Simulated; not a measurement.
**A two-dimensional sheet of TeWSe of the 1T type: a line through an energy map**

Aim: follow the energy of a two-dimensional sheet of TeWSe of the 1T type (3 atoms in the cell) along one coordinate, lattice constant a of the sheet (both vectors scaled alike), with the other held at thickness: height of Se2 above Te3, all heights scaled alike = 3.708 Å.

Computed with an electronic-structure code (DFT PBE+D3(BJ), scalar-relativistic, plane waves, PAW, unless a step's input says otherwise).

### Step 1. The starting structure

The structure is trigonal, space group P3m1 (No. 156). Conventional cell: a = 3.174 Å, b = 3.174 Å, c = 32.000 Å, α = 90.00°, β = 90.00°, γ = 120.00°. W (site symmetry 3m) has 3 Se at 2.49 Å and 3 Te at 2.73 Å as nearest neighbours. Se (site symmetry 3m) has 3 W at 2.49 Å as nearest neighbours. Te (site symmetry 3m) is surrounded by 3 W at 2.73 Å.

Coordinates:

```xyz
3
Lattice="3.1740 0.0000 0.0000 -1.5870 2.7488 0.0000 0.0000 0.0000 32.0000" Properties=species:S:1:pos:R:3 pbc="T T T"
W     0.0000    0.0000   16.1110
Se    0.0000    1.8325   17.8003
Te    1.5870    0.9163   14.0923
```


### Step 2. Plan of the line

Atoms count from 1 in the order of the input.

The lattice constant and the thickness of a sheet are varied, nothing relaxed.

First coordinate, lattice constant a of the sheet (both vectors scaled alike): 7 values from 3.174 to 3.508 Å. Second coordinate, thickness: height of Se2 above Te3, all heights scaled alike: 7 values from 3.393 to 3.865 Å.

Nothing else is relaxed. Points are written as (first, second).

### Step 3. Grid point (3.174 Å, 3.708 Å)

Along c the cell is not periodic, so the sheet has no images above or below.

Contents of input.yaml:

```yaml
crystal:
  lattice:
    - [3.174, 0.0, 0.0]
    - [-1.587, 2.7487646316, 0.0]
    - [0.0, 0.0, 32.0]
  atoms:
    - { symbol: W, position: [0.0, 0.0, 0.5034684899] }
    - { symbol: Se, position: [0.3333333333, 0.6666666667, 0.5562578582] }
    - { symbol: Te, position: [0.6666666667, 0.3333333333, 0.4403828582] }
  periodic: [true, true, false]
basis:
  ecutwfc: 420
kpoints:
  mp_grid: { grid: [12, 12, 1] }
hamiltonian:
  xc: pbe
  dispersion: d3bj
scf:
  occupations: { method: gaussian, width: 0.01 }
output:
  forces: true
  stress: true
  eigenvalues: true
```

Command:

```sh
dft run input.yaml --threads 1 --pin off --max-ram 3072MiB --backend cpu --events-out ev --progress --plain --runs-dir out
```

What it wrote, shortened:

```text
Warning: RAYON_NUM_THREADS=1 ignored (pool sized by the plan → 1); use --threads N
[...]
Pseudopotentials: kind: paw
Pseudopotential: W, paw, valence charge 14, recommended cutoff 420 eV (normal), W.paw
Pseudopotential: Se, paw, valence charge 16, recommended cutoff 420 eV (normal), Se.paw
Pseudopotential: Te, paw, valence charge 16, recommended cutoff 420 eV (normal), Te.paw
Functional definition: PBE
[...]
Crystal: 3 atoms, lattice volume = 279.187 Å³
Basis set: ecut = 420 eV, 5471 PW (Γ), exchange–correlation on 48×48×432 points (8 copies of the dense FFT grid, shifted against one another)
Bands: 28, of which v1, the nominal top of the filled ones, is band 23 counted from 1 (22 counted from 0)
Symmetry: 6 space group operations
Space group: P3m1 (ITA 156), of the structure as read, at distance tolerance 6.5e-5 Å
k-points: 19 of 144 (time reversal used)
[...]
SCF iter   1: F=—  HF=-22834.987765 eV  |F-HF|=—  |Δ(HF+E_count)|=         —  Δρ=2.69e-3  dr2=8.55e-2  ethr=1.77e-3  ⟨swp⟩=15.7  Hψ=4012  notcnv=0
[...]
SCF iter   9: F=-22834.983333 eV  HF=-22834.983333 eV  |F-HF|=5.08e-8  |Δ(HF+E_count)|=   2.07e-7  Δρ=3.52e-6  dr2=3.06e-8  ethr=2.17e-10  ⟨swp⟩=18.6  Hψ=4023  notcnv=0
[...]
SCF converged after 9 iterations
Free energy (F): -22834.983333 eV
[...]
E sigma→0 (E₀):  -22834.983333 eV
Fermi energy:    -4.102694 eV
[...]
--- Forces (eV/Å), atoms counted from 1 ---
  atom   1  W     -0.00000000     0.00000000    -0.17425271
  atom   2  Se     0.00000000     0.00000000     0.64535544
  atom   3  Te     0.00000000     0.00000000    -0.47112226
[...]
--- 2D stress c σ (N/m, compression-positive) ---
        9.461777       0.000000       0.000000
       -0.000000       9.461777       0.000000
        0.000000       0.000000       0.000000
  P = ½ c Tr σ = 9.4618 N/m
--- Band table (eV; the first three rows and the last of 19) ---
[...]
  ° read free of the cell's end (the report's vacuum.weakly_bound_levels)
```

Run time: 15 s. Hardware: 1 thread of Arm Neoverse V2, shared host; peak memory 0.51 GiB.

Read from this run: gap on the mesh 0.46 eV (a mesh can miss band crossings, so it may be none).

### Step 4. Grid point (3.230 Å, 3.708 Å)

Edit input.yaml of step 3 so:

```diff
@@ -2,4 +2,4 @@
   lattice:
-    - [3.174, 0.0, 0.0]
-    - [-1.587, 2.7487646316, 0.0]
+    - [3.23, 0.0, 0.0]
+    - [-1.615, 2.7972620542, 0.0]
     - [0.0, 0.0, 32.0]
```

Command:

```sh
dft run input.yaml --threads 1 --pin off --max-ram 3072MiB --backend cpu --events-out ev --progress --plain --runs-dir out
```

What it wrote, shortened:

```text
Warning: RAYON_NUM_THREADS=1 ignored (pool sized by the plan → 1); use --threads N
[...]
Pseudopotentials: kind: paw
Pseudopotential: W, paw, valence charge 14, recommended cutoff 420 eV (normal), W.paw
Pseudopotential: Se, paw, valence charge 16, recommended cutoff 420 eV (normal), Se.paw
Pseudopotential: Te, paw, valence charge 16, recommended cutoff 420 eV (normal), Te.paw
Functional definition: PBE
[...]
Crystal: 3 atoms, lattice volume = 289.125 Å³
Basis set: ecut = 420 eV, 5783 PW (Γ), exchange–correlation on 48×48×432 points (8 copies of the dense FFT grid, shifted against one another)
Bands: 28, of which v1, the nominal top of the filled ones, is band 23 counted from 1 (22 counted from 0)
Symmetry: 6 space group operations
Space group: P3m1 (ITA 156), of the structure as read, at distance tolerance 6.6e-5 Å
k-points: 19 of 144 (time reversal used)
[...]
SCF iter  11: F=-22835.123615 eV  HF=-22835.123615 eV  |F-HF|=4.40e-8  |Δ(HF+E_count)|=   1.29e-8  Δρ=1.04e-6  dr2=4.48e-8  ethr=1.77e-11  ⟨swp⟩=6.3  Hψ=2594  notcnv=0
[...]
SCF converged after 11 iterations
an eigenvalue changed by more than its tolerance at an iteration that met the thresholds in force, so the SCF went on 2 times, its first undamped step at iteration 9: the last check found none over its tolerance
Free energy (F): -22835.123615 eV
[...]
E sigma→0 (E₀):  -22835.123615 eV
Fermi energy:    -4.133264 eV
[...]
--- Forces (eV/Å), atoms counted from 1 ---
  atom   1  W     -0.00000000     0.00000000    -0.08841810
  atom   2  Se     0.00000000     0.00000000     0.21774995
  atom   3  Te    -0.00000000    -0.00000000    -0.12928836
[...]
--- 2D stress c σ (N/m, compression-positive) ---
        5.157718       0.000000       0.000000
        0.000000       5.157718       0.000000
        0.000000       0.000000       0.000000
  P = ½ c Tr σ = 5.1577 N/m
--- Band table (eV; the first three rows and the last of 19) ---
[...]
  ° read free of the cell's end (the report's vacuum.weakly_bound_levels)
```

Run time: 20 s. Hardware: 1 thread of Arm Neoverse V2, shared host; peak memory 0.51 GiB.

This gives gap on the mesh 0.43 eV (a mesh can miss band crossings, so it may be none).

### Step 5. Point (3.286 Å, 3.708 Å)

Edit input.yaml of step 4 so:

```diff
@@ -2,4 +2,4 @@
   lattice:
-    - [3.23, 0.0, 0.0]
-    - [-1.615, 2.7972620542, 0.0]
+    - [3.286, 0.0, 0.0]
+    - [-1.643, 2.8457594768, 0.0]
     - [0.0, 0.0, 32.0]
```

Command:

```sh
dft run input.yaml --threads 1 --pin off --max-ram 3072MiB --backend cpu --events-out ev --progress --plain --runs-dir out
```

What it wrote, shortened:

```text
[...]
SCF converged after 9 iterations
Free energy (F): -22835.188938 eV
[...]
E sigma→0 (E₀):  -22835.188938 eV
Fermi energy:    -4.136037 eV
[...]
--- Forces (eV/Å), atoms counted from 1 ---
  atom   1  W      0.00000000    -0.00000000    -0.01962216
  atom   2  Se    -0.00000000     0.00000000    -0.17330983
  atom   3  Te     0.00000000     0.00000000     0.19297151
[...]
--- 2D stress c σ (N/m, compression-positive) ---
        1.587450       0.000000       0.000000
        0.000000       1.587450       0.000000
        0.000000       0.000000       0.000000
  P = ½ c Tr σ = 1.5875 N/m
--- Band table (eV; the first three rows and the last of 19) ---
[...]
  ° read free of the cell's end (the report's vacuum.weakly_bound_levels)
```

Wall time 17 s (1 thread of Arm Neoverse V2, shared host); peak memory 0.51 GiB.

This gives gap on the mesh 0.32 eV (a mesh can miss band crossings, so it may be none).

### Step 6. Grid point (3.341 Å, 3.708 Å)

Edit input.yaml of step 5 so:

```diff
@@ -2,4 +2,4 @@
   lattice:
-    - [3.286, 0.0, 0.0]
-    - [-1.643, 2.8457594768, 0.0]
+    - [3.341, 0.0, 0.0]
+    - [-1.6705, 2.893390874, 0.0]
     - [0.0, 0.0, 32.0]
```

Command:

```sh
dft run input.yaml --threads 1 --pin off --max-ram 3072MiB --backend cpu --events-out ev --progress --plain --runs-dir out
```

What it wrote, shortened:

```text
Warning: RAYON_NUM_THREADS=1 ignored (pool sized by the plan → 1); use --threads N
[...]
Pseudopotentials: kind: paw
Pseudopotential: W, paw, valence charge 14, recommended cutoff 420 eV (normal), W.paw
Pseudopotential: Se, paw, valence charge 16, recommended cutoff 420 eV (normal), Se.paw
Pseudopotential: Te, paw, valence charge 16, recommended cutoff 420 eV (normal), Te.paw
Functional definition: PBE
[...]
Crystal: 3 atoms, lattice volume = 309.338 Å³
Basis set: ecut = 420 eV, 6131 PW (Γ), exchange–correlation on 48×48×432 points (8 copies of the dense FFT grid, shifted against one another)
Bands: 28, of which v1, the nominal top of the filled ones, is band 23 counted from 1 (22 counted from 0)
Symmetry: 6 space group operations
Space group: P3m1 (ITA 156), of the structure as read, at distance tolerance 6.8e-5 Å
k-points: 19 of 144 (time reversal used)
[...]
SCF iter   1: F=—  HF=-22835.188278 eV  |F-HF|=—  |Δ(HF+E_count)|=         —  Δρ=1.86e-3  dr2=1.53e-2  ethr=1.77e-3  ⟨swp⟩=15.2  Hψ=3954  notcnv=0
[...]
SCF iter   9: F=-22835.190651 eV  HF=-22835.190651 eV  |F-HF|=7.28e-11  |Δ(HF+E_count)|=   1.31e-7  Δρ=1.82e-6  dr2=9.78e-9  ethr=2.17e-10  ⟨swp⟩=18.4  Hψ=3235  notcnv=0
[...]
SCF converged after 9 iterations
Free energy (F): -22835.190651 eV
[...]
E sigma→0 (E₀):  -22835.190651 eV
Fermi energy:    -4.139520 eV
[...]
--- Forces (eV/Å), atoms counted from 1 ---
  atom   1  W      0.00000000    -0.00000000     0.03334963
  atom   2  Se    -0.00000000    -0.00000000    -0.52520163
  atom   3  Te     0.00000000     0.00000000     0.49185813
[...]
--- 2D stress c σ (N/m, compression-positive) ---
       -1.312938       0.000000       0.000000
        0.000000      -1.312938       0.000000
        0.000000       0.000000       0.000000
  P = ½ c Tr σ = -1.3129 N/m
--- Band table (eV; the first three rows and the last of 19) ---
[...]
  ° read free of the cell's end (the report's vacuum.weakly_bound_levels)
```

It took 14 s on 1 thread of Arm Neoverse V2, shared host; peak memory 0.52 GiB.

This gives gap on the mesh 0.23 eV (a mesh can miss band crossings, so it may be none).

### Step 7. Grid point (3.397 Å, 3.708 Å)

Edit input.yaml of step 6 so:

```diff
@@ -2,4 +2,4 @@
   lattice:
-    - [3.341, 0.0, 0.0]
-    - [-1.6705, 2.893390874, 0.0]
+    - [3.397, 0.0, 0.0]
+    - [-1.6985, 2.9418882966, 0.0]
     - [0.0, 0.0, 32.0]
```

Command:

```sh
dft run input.yaml --threads 1 --pin off --max-ram 3072MiB --backend cpu --events-out ev --progress --plain --runs-dir out
```

What it wrote, shortened:

```text
[...]
SCF converged after 9 iterations
Free energy (F): -22835.138202 eV
[...]
E sigma→0 (E₀):  -22835.138202 eV
Fermi energy:    -4.143861 eV
[...]
--- Forces (eV/Å), atoms counted from 1 ---
  atom   1  W      0.00000000    -0.00000000     0.07426640
  atom   2  Se    -0.00000000    -0.00000000    -0.85367533
  atom   3  Te     0.00000000     0.00000000     0.77938319
[...]
--- 2D stress c σ (N/m, compression-positive) ---
       -3.743831      -0.000000      -0.000000
        0.000000      -3.743831       0.000000
        0.000000       0.000000       0.000000
  P = ½ c Tr σ = -3.7438 N/m
--- Band table (eV; the first three rows and the last of 19) ---
[...]
  ° read free of the cell's end (the report's vacuum.weakly_bound_levels)
```

Wall time 16 s (1 thread of Arm Neoverse V2, shared host); peak memory 0.52 GiB.

From the log: gap on the mesh 0.14 eV (a mesh can miss band crossings, so it may be none).

### Step 8. Grid point (3.508 Å, 3.708 Å)

Edit input.yaml of step 7 so:

```diff
@@ -2,4 +2,4 @@
   lattice:
-    - [3.397, 0.0, 0.0]
-    - [-1.6985, 2.9418882966, 0.0]
+    - [3.508, 0.0, 0.0]
+    - [-1.754, 3.0380171165, 0.0]
     - [0.0, 0.0, 32.0]
```

Command:

```sh
dft run input.yaml --threads 1 --pin off --max-ram 3072MiB --backend cpu --events-out ev --progress --plain --runs-dir out
```

What it wrote:

```text
[... 36 lines left out ...]
SCF 1 converged in 8 iterations: F = -22834.903639 eV  dr2 = 8.08e-9
SCF converged after 8 iterations
Free energy (F): -22834.903639 eV
Harris-Foulkes:  -22834.903639 eV  (|F-HF|=2.29e-8)
Internal energy: -22834.903463 eV  (E = F + TS)
E sigma→0 (E₀):  -22834.903551 eV
Entropy (-TS):   -0.000176 eV (-0.059 meV/atom)
Fermi energy:    -4.155350 eV
--- Per-component energies (eV) ---
  E_band       = -1528.352113
  E_kinetic    = 742.884495
  E_local      = -114450.602638  (includes V_loc(G=0)·N_el)
  E_nonlocal   = -903.788282
  E_hartree    = 56903.946383
  E_xc         = -492.194773
  E_vxc        = -436.854086  (∫ρ·V_xc dr)
  E_paw        = -15137.103807  (= ΣΔE_a)
  E_vpaw       = -287.898963  (= ΣTr[D̂ρ^β])
  E_aug_tail   = -0.000851  (compensation charges beyond the density's cutoff)
  E_ewald      = 50502.955996
  E_disp       = -0.999986  (pairwise vdW)
  E_smearing   = -0.000176  (= −TS)
  E_closure    = 0.000000  (closes the sum)
  Σ components = -22834.903639   (vs F -22834.903639, Δ=0.00e0)
--- Forces (eV/Å), atoms counted from 1 ---
  atom   1  W      0.00000000    -0.00000000     0.10983909
  atom   2  Se    -0.00000000     0.00000000    -1.42135782
  atom   3  Te     0.00000000     0.00000000     1.31150880
  max |Σ_I F_I| component: 9.93e-6 eV/Å
--- 2D stress c σ (N/m, compression-positive) ---
       -7.298932      -0.000000       0.000000
        0.000000      -7.298932       0.000000
        0.000000       0.000000       0.000000
  P = ½ c Tr σ = -7.2989 N/m
--- Band table (eV; the first three rows and the last of 19) ---
  k-point 0: bands = ["-79.0055", "-52.3805", "-52.3805", "-52.3612", "-52.3612", "-52.3513", "-43.1881", "-43.1881", "-43.1379", "-41.6041", "-41.6041", "-41.5445", "-41.5445", "-41.5357", "-18.4749", "-17.1481", "-10.3870", "-7.3345", "-7.0551", "-7.0551", "-5.1613", "-4.7924", "-4.7924", "-3.5878", "-3.5878", "-1.2361", "-1.1054", "-1.1054"]
  k-point 1: bands = ["-79.0052", "-52.3805", "-52.3803", "-52.3612", "-52.3612", "-52.3513", "-43.1952", "-43.1899", "-43.1371", "-41.6040", "-41.6027", "-41.5447", "-41.5446", "-41.5348", "-18.4026", "-17.0748", "-10.2681", "-7.6992", "-7.0230", "-6.8123", "-5.3690", "-5.0060", "-4.9856", "-3.7473", "-3.4418", "-1.6385 (-1.6385°)", "-1.2042", "-1.0154"]
  k-point 2: bands = ["-79.0046", "-52.3804", "-52.3800", "-52.3613", "-52.3612", "-52.3511", "-43.2144", "-43.1947", "-43.1351", "-41.6039", "-41.5991", "-41.5452", "-41.5446", "-41.5325", "-18.2010", "-16.8559", "-9.9313", "-8.1979", "-6.9752", "-6.7715", "-6.3066", "-5.2865", "-5.1637", "-3.8796", "-3.2728", "-2.2781", "-1.3560", "-0.5994"]
  k-point 18: bands = ["-79.0014", "-52.3795", "-52.3792", "-52.3618", "-52.3615", "-52.3503", "-43.2649", "-43.2580", "-43.1258", "-41.5933", "-41.5908", "-41.5472", "-41.5447", "-41.5217", "-17.1512", "-15.0935", "-9.5758", "-9.0860", "-9.0849", "-7.9888", "-7.7638", "-7.5513", "-4.1588", "-3.7970", "-3.5741", "-1.7426", "-1.3795", "-0.6859"]
  ° read free of the cell's end (the report's vacuum.weakly_bound_levels)
```

Run time: 15 s. Hardware: 1 thread of Arm Neoverse V2, shared host; peak memory 0.53 GiB.

From the log: work function 4.43 eV (top face), 3.88 eV (bottom face); gap on the mesh 12 meV, too small against the smearing to count.

### Step 9. Results

| lattice constant a of the sheet (both vectors scaled alike) (Å) | step | energy (meV/atom) | slope (meV/atom per Å) | band gap on the k-mesh (eV) |
| --- | --- | --- | --- | --- |
| 3.174 | 3 | 69 | −1082 | 0.46 |
| 3.230 | 4 | 22 | −600 | 0.43 |
| 3.286 | 5 | 0.6 | −188 | 0.32 |
| 3.341 | 6 | 0 | 158 | 0.23 |
| 3.397 | 7 | 17 | 458 | 0.14 |
| 3.453 | – | 50 | 713 | 0.07 |
| 3.508 | 8 | 96 | 923 | 0.01 |

Energies count from the lowest point of the line. Rows without a step come from runs not printed here or follow by symmetry. Slopes come from the forces and the stress, not from differences of energies.

What this shows: The lowest point of the line is at 3.341 Å. A fit to energies and slopes at the lowest point and its two neighbours puts the minimum at 3.3149 Å, with a curvature of about 6300 meV/atom per Å². The highest point, at 3.508 Å, lies 96 meV/atom above the lowest. This is one cut through a surface in two coordinates; the map's lowest point lies off it. The gap on the mesh closes on part of the grid. Spin-orbit coupling is left out, which matters for the bands of Te, W.
